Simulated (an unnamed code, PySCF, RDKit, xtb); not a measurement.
# C3H10FPSi: ranking a sample of isomers

A sample of isomers of C3H10FPSi is drawn. Aim: find which of them has the lowest free energy at 298.15 K, then its properties. The sample is small against all isomers, and the most stable one of this formula need not be in it.

The funnel: GFN2-xTB relaxations, single points with a density functional, relaxations at PBE-D3(BJ)/def2-SVP, harmonic vibrations (at GFN2-xTB), and a last energy at a higher level. All values are calculated.

### Step 1. Drawing up candidates

Isomers were taken from a list of plausible structures; this is a sample, not all of them. That gives 5 candidates.

```csv
label,SMILES,spin
c207,CC[Si@H](P)CF,singlet
c368,FCCC[SiH2]P,singlet
c477,CC(C)[Si@H](F)P,singlet
c579,CC[C@H](F)[SiH2]P,singlet
c823,C[C@H](CF)[SiH2]P,singlet
```

Candidates are built by distance geometry, with a force field where one applies, in up to four conformers (letters a to d).

**Question.** With final energies at CCSD(T)/def2-SVP + MP2/def2-TZVPP - MP2/def2-SVP, which structure will this search put lowest in free energy, and by what margin?

| quantity | value |
| --- | --- |
| lowest structure found | CC(C)[Si@H](F)P, singlet |
| next finalist | C[C@H](CF)[SiH2]P, singlet, 48.0 kcal/mol higher in G |
| share at equilibrium, among the finalists | 100.0 % |
| dipole moment (PBE0/def2-SVPD) | 2.44 D |
| HOMO energy (PBE0/def2-SVPD) | -7.55 eV |
| LUMO energy (PBE0/def2-SVPD) | 0.04 eV |
| HOMO–LUMO gap (PBE0/def2-SVPD) | 7.59 eV |
| lowest excitation (TD-PBE0/def2-SVPD) | 6.24 eV (f = 0.011) |
| strongest of the states computed, same level | 7.17 eV (f = 0.254) |
| lowest triplet excitation, same level, Tamm-Dancoff | 5.57 eV |
| vertical ionisation energy | 9.40 eV |
| vertical electron affinity | -1.40 eV (unbound: the value depends on the basis) |
| vertical triplet less singlet | +5.61 eV |

The lowest structure found is `CC(C)[Si@H](F)P`. The margin of 48.0 kcal/mol over the next finalist is beyond the usual error of the last level; it says nothing of structures that weren't ranked. GFN2-xTB, HF/STO-3G, r2SCAN-D4/def2-SVP, PBE-D3(BJ)/def2-SVP, HF/def2-SVP and MP2/def2-SVP already put its bonding pattern lowest among the structures in one piece. Lowest found is not proven lowest: the search is finite, and each finalist counts with one conformer. Only 5 drawn patterns were tried, so whole families of isomers are missing, and the result ranks this sample alone. The lowest isomer need not be the one that is made and kept in a bottle, which depends on barriers.
